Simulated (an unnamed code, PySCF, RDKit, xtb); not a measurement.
# Isomers of C4H6F3NO, a sample narrowed down, part 2 of 2

Which of a sample of isomers of C4H6F3NO is the most stable in the gas at 298.15 K, and what are its properties? The sample is small against all isomers, and the most stable one of this formula need not be in it.

xtb, the unnamed code and PySCF; isolated molecules. Earlier steps stand in the parts before.

**11. c689b at CCSD(T)/def2-SVP**

Input file input.yaml:

```yaml
crystal:
  periodic: [false, false, false]
  atoms:
    - {symbol: C, position_ang: [1.847392, -1.358959, -3.186028]}
    - {symbol: C, position_ang: [1.319516, -0.664559, -1.930775]}
    - {symbol: C, position_ang: [2.474777, -0.433545, -0.914595]}
    - {symbol: C, position_ang: [0.147286, -1.434626, -1.329814]}
    - {symbol: F, position_ang: [-0.798361, -1.711137, -2.254666]}
    - {symbol: F, position_ang: [-0.482229, -0.720694, -0.341846]}
    - {symbol: F, position_ang: [0.538538, -2.606157, -0.781802]}
    - {symbol: "N", position_ang: [2.113417, 0.134708, 0.272843]}
    - {symbol: O, position_ang: [3.634524, -0.701683, -1.202717]}
    - {symbol: H, position_ang: [1.060422, -1.426768, -3.959336]}
    - {symbol: H, position_ang: [2.202658, -2.377995, -2.940894]}
    - {symbol: H, position_ang: [2.711341, -0.797445, -3.582999]}
    - {symbol: H, position_ang: [0.907301, 0.334617, -2.192574]}
    - {symbol: H, position_ang: [1.136056, 0.249826, 0.537954]}
    - {symbol: H, position_ang: [2.842462, 0.254834, 0.976606]}
basis:
  gaussian: {orbitals: def2-SVP}
total_charge: 0
correlation: {method: ccsd_t, frozen_orbitals: {C: 1, H: 0, O: 1, F: 1, "N": 1}}
```

Command:

```
$ dft run input.yaml --threads 4 --pin off --max-ram 7830MiB --events-out events.jsonl --progress --plain --runs-dir runs
```

The log of the run, cut to the lines that bear on the results:

```text
Warning: RAYON_NUM_THREADS=4 ignored (pool sized by the plan → 4); use --threads N
Functional definition: HF
  name "HF"
[...]
1554 factors; integrals over basis functions are off by at most 1.2e-3 eV
[...]
mean field -15841.80748120 eV, -582.1756869712 hartree, gradient 1.8e-6 eV, S^2 0.000000; 0 other end points of the search recorded, 0 dependent functions left out
9 core orbitals not correlated: weight in the atoms' cores, before any rotation towards them, 1.000 or more for the frozen orbitals, at most 0.000 for the correlated occupied ones
reference -15841.80748120 eV, -582.1756869712 hartree; 27, 27 occupied and 120, 120 virtual orbitals, 1554 factors
second order -39.27001075 eV of doubles, -0.00000000 eV of singles
cycle   1  -39.37399309 eV  change   -1.0e-1 eV  update   1.5e-1
[...]
cycle   9  -40.52242846 eV  change    2.4e-6 eV  update   3.7e-5
perturbative correction -1.11385829 eV, -0.0409335373 hartree
Total energy: -15883.44376795 eV, -583.7057922874 hartree
```

It took 80 s on 4 threads of Arm Neoverse V1, shared host; peak memory 1.8 GiB.

**12. Putting it together**

Energies in kcal/mol from c059a; G adds the thermal terms to the CCSD(T)/def2-SVP + MP2/def2-TZVPP - MP2/def2-SVP energy. The columns left of the relaxed level are at the tight-binding geometries.

```
label                  SMILES     spin  GFN2-xTB  HF/STO-3G  r2SCAN-D4/def2-SVP  PBE-D3(BJ)/def2-SVP  HF/def2-SVP  MP2/def2-SVP  CCSD(T)/def2-SVP + MP2/def2-TZVPP - MP2/def2-SVP     G  share at equilibrium     T1
c059a        NC(=O)CCC(F)(F)F  singlet       0.0        0.0                 0.0                  0.0          0.0           0.0                                               0.0   0.0                95.3 %  0.013
c689b  C[C@H](C(N)=O)C(F)(F)F  singlet       0.6       -0.4                 0.6                  0.2          3.0           0.1                                               1.6   1.8                 4.7 %  0.013
c686a        CNC(=O)CC(F)(F)F  singlet       2.5        1.3                 8.9                  5.2          7.4           7.0                                               8.0   7.7               < 0.1 %  0.013
c265a        CCNC(=O)C(F)(F)F  singlet       6.7        3.8                13.0                 11.2         15.1          13.0                                              14.1  13.9               < 0.1 %  0.013
```

Lowest found: c059a, `NC(=O)CCC(F)(F)F`, a singlet. Bond lengths: C1–C2 1.536 Å, C2–C3 1.528 Å, C3–C4 1.514 Å, C4–F5 1.362 Å, C4–F6 1.352 Å, C4–F7 1.357 Å, C1–N8 1.367 Å, C1–O9 1.227 Å, N8–H10 1.021 Å, N8–H11 1.018 Å, C2–H12 1.110 Å, C2–H13 1.109 Å, C3–H14 1.107 Å, C3–H15 1.109 Å. Some angles: C1–C2–C3 111.5°, C2–C1–N8 115.1°, C2–C1–O9 121.7°, N8–C1–O9 123.1°, C2–C3–C4 112.9°, C3–C4–F5 111.4°, C3–C4–F6 111.5°, C3–C4–F7 112.2°, F5–C4–F6 107.2°, F5–C4–F7 106.7°.

```xyz
15

C    -1.7202   -0.3676    0.1676
C    -0.6119    0.4272    0.8744
C     0.7182   -0.3247    0.8499
C     1.4628   -0.1638   -0.4589
F     1.7975    1.1373   -0.6835
F     2.6095   -0.8798   -0.4668
F     0.7211   -0.5648   -1.5220
N    -2.6291    0.3880   -0.5185
O    -1.8020   -1.5875    0.2651
H    -3.3795   -0.0959   -1.0131
H    -2.4955    1.3843   -0.6807
H    -0.9385    0.5447    1.9290
H    -0.4964    1.4505    0.4616
H     1.3978    0.0221    1.6522
H     0.5176   -1.4046    1.0014
```

**13. Density, orbitals and dipole (PBE0/def2-SVPD)**

Input file input.yaml:

```yaml
crystal:
  periodic: [false, false, false]
  atoms:
    - {symbol: C, position_ang: [-1.720214, -0.367625, 0.167639]}
    - {symbol: C, position_ang: [-0.611932, 0.427214, 0.874427]}
    - {symbol: C, position_ang: [0.718241, -0.324708, 0.849901]}
    - {symbol: C, position_ang: [1.462761, -0.163813, -0.458873]}
    - {symbol: F, position_ang: [1.797547, 1.137303, -0.683492]}
    - {symbol: F, position_ang: [2.609547, -0.879787, -0.466809]}
    - {symbol: F, position_ang: [0.721149, -0.564770, -1.522014]}
    - {symbol: N, position_ang: [-2.629111, 0.387987, -0.518460]}
    - {symbol: O, position_ang: [-1.801964, -1.587520, 0.265104]}
    - {symbol: H, position_ang: [-3.379516, -0.095859, -1.013074]}
    - {symbol: H, position_ang: [-2.495505, 1.384272, -0.680699]}
    - {symbol: H, position_ang: [-0.938485, 0.544662, 1.929008]}
    - {symbol: H, position_ang: [-0.496389, 1.450529, 0.461567]}
    - {symbol: H, position_ang: [1.397782, 0.022062, 1.652177]}
    - {symbol: H, position_ang: [0.517616, -1.404608, 1.001410]}
basis:
  gaussian:
    orbitals: def2-SVPD
hamiltonian:
  xc: {name: PBE0}
output: {forces: true, orbitals: {seedname: orbitals}}
```

Command:

```
$ dft run input.yaml --threads 4 --pin off --max-ram 7830MiB --events-out events.jsonl --progress --plain --runs-dir runs
```

The log of the run, cut to the lines that bear on the results:

```text
Warning: RAYON_NUM_THREADS=4 ignored (pool sized by the plan → 4); use --threads N
Functional definition: PBE0
  name "PBE0"
[...]
1975 factors; their error is unknown
[...]
mean field -15907.33612485 eV, -584.5838202087 hartree, gradient 1.3e-5 eV, S^2 0.000000; 0 other end points of the search recorded, 0 dependent functions left out
[...]
reference -15907.33616718 eV, -584.5838217640 hartree; 36, 36 occupied and 204, 204 virtual orbitals, 1975 factors
[...]
Atom 10 at    -2.495505     1.384272    -0.680699 Å, force    -0.069566    -0.494441     0.079437 eV/Å
Atom 11 at    -0.938485     0.544662     1.929008 Å, force     0.085122    -0.048525    -0.312772 eV/Å
Atom 12 at    -0.496389     1.450529     0.461567 Å, force    -0.095890    -0.308114     0.090930 eV/Å
Atom 13 at     1.397782     0.022062     1.652177 Å, force    -0.185085    -0.081147    -0.246098 eV/Å
Atom 14 at     0.517616    -1.404608     1.001410 Å, force     0.122516     0.301032    -0.068007 eV/Å
Dipole moment:    -0.380047     0.715408     0.218472 e Å
```

It took 8.4 s on 4 threads of Arm Neoverse V1, shared host; peak memory 0.9 GiB.

**14. Electronic excitations (TD-PBE0/def2-SVPD)**

An in-house driver calls PySCF's response routines at TD-PBE0/def2-SVPD; it has no typed input.

The log of the run:

```text
coarse grid: 13472 points
cycle   1  E = -584.2564431524  dE =  1.287e+00  |g| = 1.123e+00  |ddm| = 4.981e+00
cycle   2  E = -583.6031952812  dE =  6.532e-01  |g| = 2.155e+00  |ddm| = 3.666e+00
cycle   3  E = -584.4763811851  dE = -8.732e-01  |g| = 3.530e-01  |ddm| = 2.875e+00
cycle   4  E = -584.4999585744  dE = -2.358e-02  |g| = 9.150e-02  |ddm| = 4.503e-01
cycle   5  E = -584.5013490311  dE = -1.390e-03  |g| = 2.450e-02  |ddm| = 1.116e-01
cycle   6  E = -584.5014773912  dE = -1.284e-04  |g| = 5.611e-03  |ddm| = 3.499e-02
cycle   7  E = -584.5014843376  dE = -6.946e-06  |g| = 1.372e-03  |ddm| = 9.762e-03
final grid: 134080 points
cycle   8  E = -584.5838055748  dE = -3.166e-05  |g| = 1.319e-02  |ddm| = 1.092e-01
cycle   9  E = -584.5837173719  dE =  8.820e-05  |g| = 2.511e-02  |ddm| = 3.706e-02
cycle  10  E = -584.5838386532  dE = -1.213e-04  |g| = 2.528e-03  |ddm| = 2.550e-02
cycle  11  E = -584.5838399489  dE = -1.296e-06  |g| = 3.192e-04  |ddm| = 2.906e-03
cycle  12  E = -584.5838399624  dE = -1.354e-08  |g| = 1.370e-04  |ddm| = 5.586e-04
cycle  13  E = -584.5838399658  dE = -3.436e-09  |g| = 2.969e-05  |ddm| = 1.731e-04
cycle  14  E = -584.5838399660  dE = -1.842e-10  |g| = 6.721e-06  |ddm| = 5.778e-05
converged SCF energy = -584.5838399660

Static polarisability (au): isotropic 63.574, principal 55.107 63.499 72.115

Singlet excitations
state   eV       nm        f      main configurations
  1   5.6488    219.5   0.00035   H->L 0.91
  2   6.9662    178.0   0.01807   H->L+1 0.90
  3   7.2229    171.7   0.01229   H-1->L+1 0.86, H-1->L 0.09
  4   7.4183    167.1   0.12426   H-1->L 0.67, H->L+2 0.13
  5   7.9320    156.3   0.02709   H->L+2 0.68, H-1->L 0.10, H->L+4 0.09
  6   8.1995    151.2   0.05204   H->L+3 0.69, H->L+4 0.11
  7   8.3000    149.4   0.02700   H-1->L+2 0.64, H-1->L+3 0.19
  8   8.3934    147.7   0.00321   H->L+4 0.71, H->L+3 0.17

Triplet excitations (Tamm-Dancoff, eV): 5.1576 5.4490 6.8580
```

The roots found:

```csv
excited state,energy (eV),strength
1,5.649,0.0003
2,6.966,0.0181
3,7.223,0.0123
4,7.418,0.1243
5,7.932,0.0271
6,8.200,0.0520
7,8.300,0.0270
8,8.393,0.0032
```

**15. NMR shieldings (GIAO PBE0/pcSseg-1)**

An in-house driver calls PySCF's response routines at GIAO PBE0/pcSseg-1; it has no typed input.

The log of the run:

```text
coarse grid: 13472 points
cycle   1  E = -584.5909336575  dE =  1.357e+00  |g| = 1.181e+00  |ddm| = 3.348e+00
cycle   2  E = -583.9376449926  dE =  6.533e-01  |g| = 2.220e+00  |ddm| = 2.678e+00
cycle   3  E = -584.8215374692  dE = -8.839e-01  |g| = 3.635e-01  |ddm| = 2.155e+00
cycle   4  E = -584.8456829207  dE = -2.415e-02  |g| = 9.643e-02  |ddm| = 2.957e-01
cycle   5  E = -584.8471165767  dE = -1.434e-03  |g| = 2.537e-02  |ddm| = 6.846e-02
cycle   6  E = -584.8472500249  dE = -1.334e-04  |g| = 6.268e-03  |ddm| = 2.194e-02
cycle   7  E = -584.8472582224  dE = -8.197e-06  |g| = 1.514e-03  |ddm| = 5.624e-03
final grid: 134080 points
cycle   8  E = -584.9291196291  dE = -3.621e-05  |g| = 1.382e-02  |ddm| = 2.451e-02
cycle   9  E = -584.9290226002  dE =  9.703e-05  |g| = 2.676e-02  |ddm| = 2.734e-02
cycle  10  E = -584.9291549639  dE = -1.324e-04  |g| = 2.389e-03  |ddm| = 1.951e-02
cycle  11  E = -584.9291560946  dE = -1.131e-06  |g| = 3.453e-04  |ddm| = 1.873e-03
cycle  12  E = -584.9291561080  dE = -1.343e-08  |g| = 1.581e-04  |ddm| = 2.878e-04
cycle  13  E = -584.9291561120  dE = -3.960e-09  |g| = 3.019e-05  |ddm| = 1.002e-04
cycle  14  E = -584.9291561121  dE = -1.833e-10  |g| = 7.493e-06  |ddm| = 2.563e-05
converged SCF energy = -584.9291561121

GIAO shielding tensors (ppm)
atom      isotropic    diamagn.    paramagn.     s11        s22        s33       span
  0 C       10.251     246.513    -236.262    -84.942     21.647     94.049    178.990
  1 C      152.778     251.610     -98.832    138.559    146.461    173.315     34.756
  2 C      151.034     251.049    -100.015    138.412    144.986    169.703     31.292
  3 C       46.742     241.893    -195.151     42.519     44.671     53.035     10.516
  4 F      252.362     475.277    -222.915    154.914    251.601    350.570    195.656
  5 F      245.539     471.002    -225.462    152.790    244.426    339.403    186.613
  6 F      249.630     477.079    -227.450    158.875    255.356    334.657    175.782
  7 N      143.525     322.665    -179.140     45.588    144.152    240.835    195.247
  8 O      -90.680     401.873    -492.553   -391.367   -224.965    344.291    735.657
  9 H       26.488      28.750      -2.262     21.875     22.592     34.997     13.121
 10 H       26.281      31.900      -5.619     21.923     25.294     31.627      9.704
 11 H       28.968      29.193      -0.225     24.679     27.382     34.844     10.165
 12 H       29.138      32.694      -3.556     25.319     29.786     32.309      6.990
 13 H       29.255      29.355      -0.100     24.742     28.200     34.823     10.081
 14 H       27.960      29.982      -2.022     24.158     27.316     32.406      8.248
```

Isotropic shieldings (absolute, not shifts):

| atoms | shielding (ppm) |
| --- | --- |
| C1 | 10.3 |
| C2 | 152.8 |
| C3 | 151.0 |
| C4 | 46.7 |
| F5 | 252.4 |
| F6 | 245.5 |
| F7 | 249.6 |
| N8 | 143.5 |
| O9 | -90.7 |
| H10 | 26.49 |
| H11 | 26.28 |
| H12 | 28.97 |
| H13 | 29.14 |
| H14 | 29.25 |
| H15 | 27.96 |

**16. The cation at the same geometry (PBE0/def2-SVPD)**

input.yaml: that of step 13 with these lines changed.

```diff
@@ -10,3 +10,3 @@
     - {symbol: F, position_ang: [0.721149, -0.564770, -1.522014]}
-    - {symbol: N, position_ang: [-2.629111, 0.387987, -0.518460]}
+    - {symbol: "N", position_ang: [-2.629111, 0.387987, -0.518460]}
     - {symbol: O, position_ang: [-1.801964, -1.587520, 0.265104]}
@@ -21,4 +21,7 @@
     orbitals: def2-SVPD
+total_charge: 1
+magnetization:
+  spin_polarized: true
+  initial_magnetization: 1
 hamiltonian:
-  xc: {name: PBE0}
-output: {forces: true, orbitals: {seedname: orbitals}}
+  xc: pbe0
```

Command:

```
$ dft run input.yaml --threads 4 --pin off --max-ram 7830MiB --events-out events.jsonl --progress --plain --runs-dir runs
```

The log of the run, cut to the lines that bear on the results:

```text
Warning: RAYON_NUM_THREADS=4 ignored (pool sized by the plan → 4); use --threads N
Functional definition: PBE0
  name "PBE0"
[...]
1975 factors; their error is unknown
[...]
mean field -15897.34195021 eV, -584.2165410648 hartree, gradient 7.3e-6 eV, S^2 0.755644; 2 other end points of the search recorded, 0 dependent functions left out
reference -15897.34199424 eV, -584.2165426831 hartree; 36, 35 occupied and 204, 205 virtual orbitals, 1975 factors
Total energy: -15897.34199424 eV, -584.2165426831 hartree
```

It took 21 s on 4 threads of Arm Neoverse V1, shared host; peak memory 1.2 GiB.

Difference from the parent: 9.99 eV.

**17. The anion at the same geometry (PBE0/def2-SVPD)**

input.yaml: that of step 16 with these lines changed.

```diff
@@ -10,3 +10,3 @@
     - {symbol: F, position_ang: [0.721149, -0.564770, -1.522014]}
-    - {symbol: "N", position_ang: [-2.629111, 0.387987, -0.518460]}
+    - {symbol: N, position_ang: [-2.629111, 0.387987, -0.518460]}
     - {symbol: O, position_ang: [-1.801964, -1.587520, 0.265104]}
@@ -21,3 +21,4 @@
     orbitals: def2-SVPD
-total_charge: 1
+scf:
+  lower_state_search: "off"
 magnetization:
@@ -25,3 +26,4 @@
   initial_magnetization: 1
+total_charge: -1
 hamiltonian:
-  xc: pbe0
+  xc: {name: PBE0}
```

Command:

```
$ dft run input.yaml --threads 4 --pin off --max-ram 7830MiB --events-out events.jsonl --progress --plain --runs-dir runs
```

The log of the run, cut to the lines that bear on the results:

```text
Warning: RAYON_NUM_THREADS=4 ignored (pool sized by the plan → 4); use --threads N
Functional definition: PBE0
  name "PBE0"
[...]
1975 factors; their error is unknown
[...]
mean field -15905.92785487 eV, -584.5320672413 hartree, gradient 4.9e-6 eV, S^2 0.750499; 0 other end points of the search recorded, 0 dependent functions left out
reference -15905.92789341 eV, -584.5320686578 hartree; 37, 36 occupied and 203, 204 virtual orbitals, 1975 factors
Total energy: -15905.92789341 eV, -584.5320686578 hartree
Checks for a lower state left out: stability, starts, cluster_reference, orbital_swaps, neighbouring_geometries, increment
```

Run time: 11 s. Hardware: 4 threads of Arm Neoverse V1, shared host; peak memory 0.99 GiB.

Parent less the species with the added electron: -1.41 eV. The extra electron isn't bound at this geometry, so the number measures the basis, not the molecule.

**18. The triplet at the same geometry (PBE0/def2-SVPD)**

Input file input.yaml:

```yaml
crystal:
  periodic: [false, false, false]
  atoms:
    - symbol: C
      position_ang: [-1.720214, -0.367625, 0.167639]
    - symbol: C
      position_ang: [-0.611932, 0.427214, 0.874427]
    - symbol: C
      position_ang: [0.718241, -0.324708, 0.849901]
    - symbol: C
      position_ang: [1.462761, -0.163813, -0.458873]
    - symbol: F
      position_ang: [1.797547, 1.137303, -0.683492]
    - symbol: F
      position_ang: [2.609547, -0.879787, -0.466809]
    - symbol: F
      position_ang: [0.721149, -0.564770, -1.522014]
    - symbol: "N"
      position_ang: [-2.629111, 0.387987, -0.518460]
    - symbol: O
      position_ang: [-1.801964, -1.587520, 0.265104]
    - symbol: H
      position_ang: [-3.379516, -0.095859, -1.013074]
    - symbol: H
      position_ang: [-2.495505, 1.384272, -0.680699]
    - symbol: H
      position_ang: [-0.938485, 0.544662, 1.929008]
    - symbol: H
      position_ang: [-0.496389, 1.450529, 0.461567]
    - symbol: H
      position_ang: [1.397782, 0.022062, 1.652177]
    - symbol: H
      position_ang: [0.517616, -1.404608, 1.001410]
basis:
  gaussian:
    orbitals: def2-SVPD
magnetization:
  spin_polarized: true
  initial_magnetization: 2
hamiltonian:
  xc: {name: PBE0}
total_charge: 0
```

Command:

```
$ dft run input.yaml --threads 4 --pin off --max-ram 7830MiB --events-out events.jsonl --progress --plain --runs-dir runs
```

The log of the run, cut to the lines that bear on the results:

```text
Warning: RAYON_NUM_THREADS=4 ignored (pool sized by the plan → 4); use --threads N
Functional definition: PBE0
  name "PBE0"
[...]
1975 factors; their error is unknown
[...]
mean field -15902.18754668 eV, -584.3946134505 hartree, gradient 2.0e-6 eV, S^2 2.006417; 2 other end points of the search recorded, 0 dependent functions left out
reference -15902.18758982 eV, -584.3946150360 hartree; 37, 35 occupied and 203, 205 virtual orbitals, 1975 factors
Total energy: -15902.18758982 eV, -584.3946150360 hartree
```

Wall time 31 s (4 threads of Arm Neoverse V1, shared host); peak memory 1.6 GiB.

It lies 5.15 eV above the singlet.

**19. What came out**

The summary covers parts 1 to 2.

| quantity | value |
| --- | --- |
| lowest structure found | NC(=O)CCC(F)(F)F, singlet |
| next finalist | C[C@H](C(N)=O)C(F)(F)F, singlet, 1.8 kcal/mol higher in G |
| share at equilibrium, among the finalists | 95.3 % |
| funnel | 38 starts, 35 minima at GFN2-xTB, 18 screening runs, 6 relaxed, 4 ranked |
| dipole moment (PBE0/def2-SVPD) | 4.03 D |
| HOMO energy (PBE0/def2-SVPD) | -7.80 eV |
| LUMO energy (PBE0/def2-SVPD) | 0.04 eV |
| HOMO–LUMO gap (PBE0/def2-SVPD) | 7.85 eV |
| lowest excitation (TD-PBE0/def2-SVPD) | 5.65 eV (f = 0.000) |
| strongest of the states computed, same level | 7.42 eV (f = 0.124) |
| lowest triplet excitation, same level, Tamm-Dancoff | 5.16 eV |
| vertical ionisation energy | 9.99 eV |
| vertical electron affinity | -1.41 eV (unbound: the value depends on the basis) |
| vertical triplet less singlet | +5.15 eV |

What this shows: The lowest structure found is `NC(=O)CCC(F)(F)F`. The margin, 1.8 kcal/mol, is modest. GFN2-xTB, HF/STO-3G, r2SCAN-D4/def2-SVP, PBE-D3(BJ)/def2-SVP, HF/def2-SVP and MP2/def2-SVP already put its bonding pattern lowest among the structures in one piece. 8 minima inside the window were never screened. The search is not exhaustive (a finite list of starts, one conformer a finalist), so a lower isomer can't be ruled out. Only 14 drawn patterns were tried, so whole families of isomers are missing, and the result ranks this sample alone.
